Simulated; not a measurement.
# C5H9BO4: the cost of one run

Program: an electronic-structure code, Gaussian basis. Level of theory: the settings change from run to run. These are calculated values, not measurements.

## 1. The molecule

The geometry comes from an earlier relaxation with PBE0-D4 in a triple-zeta def2 set; it is a stationary point, not always the lowest conformer.

SMILES `CC1=CC(C)=[O+][B-](O)(O)O1`, 19 atoms, charge 0, spin multiplicity 1.

Atoms are counted from 1 here; the program's logs count them from 0.

Bond lengths: C1–C2 1.487 Å, C1–H11 1.088 Å, C1–H12 1.092 Å, C1–H13 1.093 Å, C2–C3 1.389 Å, C2–O10 1.276 Å, C3–C4 1.389 Å, C3–H14 1.079 Å, C4–C5 1.487 Å, C4–O6 1.276 Å, C5–H15 1.093 Å, C5–H16 1.088 Å, C5–H17 1.092 Å, O6–B7 1.547 Å, B7–O8 1.401 Å, B7–O9 1.404 Å, B7–O10 1.547 Å, O8–H18 0.957 Å and more. Angles: C2–C1–H11 112.1°, C2–C1–H12 109.5°, C2–C1–H13 108.7°, H11–C1–H12 109.9°, H11–C1–H13 109.4°, H12–C1–H13 107.1°, C1–C2–C3 122.3°, C1–C2–O10 115.7°, C3–C2–O10 122.0°, C2–C3–C4 118.2°, C2–C3–H14 120.7°, C4–C3–H14 120.7°, C3–C4–C5 122.3°, C3–C4–O6 122.0°, C5–C4–O6 115.7°, C4–C5–H15 108.7°, C4–C5–H16 112.1°, C4–C5–H17 109.5° and more.

## 2. PBEsol/cc-pVDZ

Set apart from the defaults: unrestricted orbitals, atoms shaken by 0.03 Å, high accuracy.

File in.yaml:

```yaml
crystal:
  periodic: [false, false, false]
  atoms:
    - {symbol: C, position_ang: [1.699204, -2.026523, -0.671503]}
    - {symbol: C, position_ang: [0.844969, -0.920851, -0.233407]}
    - {symbol: C, position_ang: [-0.195033, -0.502735, -0.949312]}
    - {symbol: C, position_ang: [-1.074733, 0.427049, -0.440043]}
    - {symbol: C, position_ang: [-2.317635, 0.903761, -1.038606]}
    - {symbol: O, position_ang: [-0.867382, 1.010374, 0.801825]}
    - {symbol: B, position_ang: [0.512152, 0.832270, 1.400381]}
    - {symbol: O, position_ang: [0.301621, 0.853775, 2.786373]}
    - {symbol: O, position_ang: [1.306070, 1.930238, 0.933496]}
    - {symbol: O, position_ang: [1.103752, -0.459976, 0.918244]}
    - {symbol: H, position_ang: [1.374558, -2.467841, -1.653282]}
    - {symbol: H, position_ang: [1.724812, -2.795273, 0.098272]}
    - {symbol: H, position_ang: [2.687092, -1.654889, -0.815389]}
    - {symbol: H, position_ang: [-0.378695, -0.800349, -2.017914]}
    - {symbol: H, position_ang: [-2.274598, 1.993277, -1.270077]}
    - {symbol: H, position_ang: [-2.544581, 0.423889, -2.023140]}
    - {symbol: H, position_ang: [-3.257904, 0.727613, -0.413691]}
    - {symbol: H, position_ang: [-0.207781, 0.151229, 3.121312]}
    - {symbol: H, position_ang: [1.634247, 2.444872, 1.709116]}
basis:
  gaussian: {orbitals: cc-pVDZ}
magnetization: {spin_polarized: true, initial_magnetization: 0}
hamiltonian: {xc: {name: PBEsol}}
accuracy: high
output: {forces: true}
```

Run with:

```console
dft run in.yaml --threads 5 --pin off --events-out ev --progress --plain --max-ram 66560MiB --backend cpu
```

What time and memory should one allow on 5 threads of AMD EPYC 7R13, shared host?

About 15 s, with a peak of 1.2 GiB.
